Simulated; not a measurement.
# Y2Cl3: one candidate of a structure search, part 2 of 2

Aim: relax a trial structure of Y2Cl3 and see where it ends.

DFT PBE, scalar-relativistic, plane waves, PAW. The steps go on from the part before.

## 4. Final relaxation

The end of the coarse run is made exact in the group found at a tolerance of 0.06 Å and reduced to its primitive cell.

Contents of input.yaml:

```yaml
crystal:
  lattice:
    - [5.4981079555, 0.0, 0.0]
    - [0.0, 5.4981079555, 0.0]
    - [0.0, 0.0, 5.147397424]
  atoms:
    - { symbol: "Y", position: [0.5, 0.5, 0.5] }
    - { symbol: "Y", position: [0.0, 0.0, 0.5] }
    - { symbol: Cl, position: [0.0, 0.5, 0.5] }
    - { symbol: Cl, position: [0.5, 0.0, 0.5] }
    - { symbol: Cl, position: [0.0, 0.0, 0.0] }
basis:
  ecutwfc: 420
kpoints:
  mp_grid: { grid: [8, 8, 8] }
hamiltonian:
  xc: pbe
scf:
  occupations: { method: gaussian, width: 0.1 }
output:
  forces: true
  stress: true
  eigenvalues: true
relax:
  adjacent_minimum: "off"
  f_tol: 0.01
  max_steps: 80
  cell: { stress_tol: 0.05 }
```

Launch:

```
$ dft run input.yaml --threads 1 --pin off --max-ram 2560MiB --backend cpu --events-out ev --progress --plain --runs-dir out
```

Standard output (excerpt; [...] marks lines left out):

```text
Warning: RAYON_NUM_THREADS=1 ignored (pool sized by the plan → 1); use --threads N
[...]
Pseudopotentials: kind: paw
Pseudopotential: Y, paw, valence charge 11, recommended cutoff 420 eV (normal), Y.paw
Pseudopotential: Cl, paw, valence charge 7, recommended cutoff 420 eV (normal), Cl.paw
Functional definition: PBE
[...]
Crystal: 5 atoms, lattice volume = 155.602 Å³
Basis set: ecut = 420 eV, 3053 PW (Γ), exchange–correlation on 80×80×72 points (8 copies of the dense FFT grid, shifted against one another)
Bands: 27, of which v1, the nominal top of the filled ones, is band 22 counted from 1 (21 counted from 0)
Symmetry: 16 space group operations
Space group: P4/mmm (ITA 123), of the structure as read, at distance tolerance 5.4e-5 Å
k-points: 75 of 512
[...]
SCF iter   1: F=—  HF=-10942.751642 eV  |F-HF|=—  |Δ(HF+E_count)|=         —  Δρ=5.47e-3  dr2=1.36e-1  ethr=1.77e-3  ⟨swp⟩=5.7  Hψ=8561  notcnv=0
[...]
        0.016099      -0.000000      -0.000000
       -0.000000       0.016099       0.000000
       -0.000000       0.000000       0.003505
  P = ⅓ Tr σ = 0.0119 GPa (0.119 kbar)
--- Band table (eV; the first three rows and the last of 75) ---
[... band rows left out ...]
[...]
--- Relaxed structure (2 steps of the walk, 2 accepted, 1 SCFs on fresh bases) ---
  F+E_penalty+E_count = -10942.71935102 eV   max|allowed force component| = 1.762e-28 eV/Å   (the final SCF, on the basis selected at the relaxed cell)
  cell:  # Å, volume = 155.4862 Å³
    - [5.490807616629696, 4.921781713405838e-35, 0.0]
    - [4.921781713405838e-35, 5.490807616629696, 0.0]
    - [0.0, 0.0, 5.157265567237956]
  atoms:
    - { symbol: Y, position: [0.5, 0.5, 0.5000000000000001] }
    - { symbol: Y, position: [-3.6944604483237907e-37, 1.5051505530208037e-37, 0.5000000000000001] }
    - { symbol: Cl, position: [1.778814289933682e-37, 0.5, 0.5000000000000001] }
    - { symbol: Cl, position: [0.5, 1.36831868456434e-38, 0.5000000000000001] }
    - { symbol: Cl, position: [-3.0103011060416074e-37, -5.473274738257468e-38, 0.0] }
```

Wall time 38 s (1 thread of Intel Xeon Platinum 8488C (Sapphire Rapids), shared host); peak memory 0.62 GiB.

Relaxation path:

```
step  E - E(step 1) (eV/cell)  largest force component (eV/Å)  pressure (GPa)  volume (Å³)
   1                   0.0000                          0.0000           -0.02       155.60
   2                  -0.0003                          0.0000            0.01       155.49
   3                  -0.0003                          0.0000            0.01       155.49
```

Step 1 is the start. Step 3 repeats the geometry before it on a plane-wave basis chosen anew for that cell, so its energy need not be comparable with the rows above.

|  | before | after | change |
| --- | --- | --- | --- |
| a (Å) | 5.498 | 5.491 | -0.1 % |
| b (Å) | 5.498 | 5.491 | -0.1 % |
| c (Å) | 5.147 | 5.157 | +0.2 % |
| volume (Å³/atom) | 31.12 | 31.10 | -0.1 % |
| shortest distance (Å) | 2.574 | 2.579 | +0.2 % |
| space group (0.01 Å) | P4/mmm | P4/mmm | same |

Forces and stress were held to the start's 16 operations: a distortion of lower symmetry was not tested.

## 5. Variant: accuracy medium

input.yaml: that of step 4 with these lines changed.

```diff
@@ -21,4 +21,4 @@
   forces: true
+  eigenvalues: true
   stress: true
-  eigenvalues: true
 relax:
@@ -28 +28,2 @@
   cell: { stress_tol: 0.05 }
+accuracy: medium
```

Launch:

```
$ dft run input.yaml --threads 1 --pin off --max-ram 2560MiB --backend cpu --events-out ev --progress --plain --runs-dir out
```

Standard output (excerpt; [...] marks lines left out):

```text
Warning: RAYON_NUM_THREADS=1 ignored (pool sized by the plan → 1); use --threads N
[...]
Pseudopotentials: kind: paw
Pseudopotential: Y, paw, valence charge 11, recommended cutoff 420 eV (normal), Y.paw
Pseudopotential: Cl, paw, valence charge 7, recommended cutoff 420 eV (normal), Cl.paw
Functional definition: PBE
[...]
Crystal: 5 atoms, lattice volume = 155.602 Å³
Basis set: ecut = 420 eV, 3053 PW (Γ), exchange–correlation on 80×80×72 points (8 copies of the dense FFT grid, shifted against one another)
Bands: 27, of which v1, the nominal top of the filled ones, is band 22 counted from 1 (21 counted from 0)
Symmetry: 16 space group operations
Space group: P4/mmm (ITA 123), of the structure as read, at distance tolerance 5.4e-5 Å
k-points: 75 of 512
[...]
SCF iter   1: F=—  HF=-10942.751642 eV  |F-HF|=—  |Δ(HF+E_count)|=         —  Δρ=5.47e-3  dr2=1.36e-1  ethr=1.77e-3  ⟨swp⟩=5.7  Hψ=8561  notcnv=0
[...]
        0.016099      -0.000000      -0.000000
       -0.000000       0.016099       0.000000
       -0.000000       0.000000       0.003505
  P = ⅓ Tr σ = 0.0119 GPa (0.119 kbar)
--- Band table (eV; the first three rows and the last of 75) ---
[... band rows left out ...]
[...]
--- Relaxed structure (2 steps of the walk, 2 accepted, 1 SCFs on fresh bases) ---
  F+E_penalty+E_count = -10942.71935102 eV   max|allowed force component| = 1.762e-28 eV/Å   (the final SCF, on the basis selected at the relaxed cell)
  cell:  # Å, volume = 155.4862 Å³
    - [5.490807616629696, 4.921781713405838e-35, 0.0]
    - [4.921781713405838e-35, 5.490807616629696, 0.0]
    - [0.0, 0.0, 5.157265567237956]
  atoms:
    - { symbol: Y, position: [0.5, 0.5, 0.5000000000000001] }
    - { symbol: Y, position: [-3.6944604483237907e-37, 1.5051505530208037e-37, 0.5000000000000001] }
    - { symbol: Cl, position: [1.778814289933682e-37, 0.5, 0.5000000000000001] }
    - { symbol: Cl, position: [0.5, 1.36831868456434e-38, 0.5000000000000001] }
    - { symbol: Cl, position: [-3.0103011060416074e-37, -5.473274738257468e-38, 0.0] }
```

Wall time 39 s (1 thread of Intel Xeon Platinum 8488C (Sapphire Rapids), shared host); peak memory 0.61 GiB.

```tsv
run	ending	energy change	pressure (GPa)	gap (eV)	force (eV/Å)	cycles	time
step 4	converged	0	0.0	0.00	0.00	-	38 s
variant	converged	0.0 meV/atom	0.0	0.00	0.00	-	39 s
```

The changed keys (accuracy) make no visible difference here (energy 0.0 meV/atom).

## 6. Results

The summary covers parts 1 to 2. Changes of volume or cell count from the first structure of part 1.

| quantity | value |
| --- | --- |
| symmetry at the end (tolerance 0.05 Å) | space group P4/mmm (No. 123) |
| conventional cell | a = 5.491 Å, b = 5.491 Å, c = 5.157 Å, α = 90.00°, β = 90.00°, γ = 90.00° |
| volume | 31.10 Å³/atom |
| energy over the elements (uncorrected; H, N, O, F and Cl as molecules) | -1.41 eV/atom |
| gap on the mesh | none (metal) |

In words: The space group P4/mmm (No. 123) is kept, and the volume per atom grows by 19.9 % from the first guess. A negative formation energy is needed for stability but isn't enough; other structures and compounds were not set against it here. No finished test with a distortion of lower symmetry is shown, so the end may be a saddle point. The final runs have no spin polarisation, so no magnetic state was tried and one may lie lower.
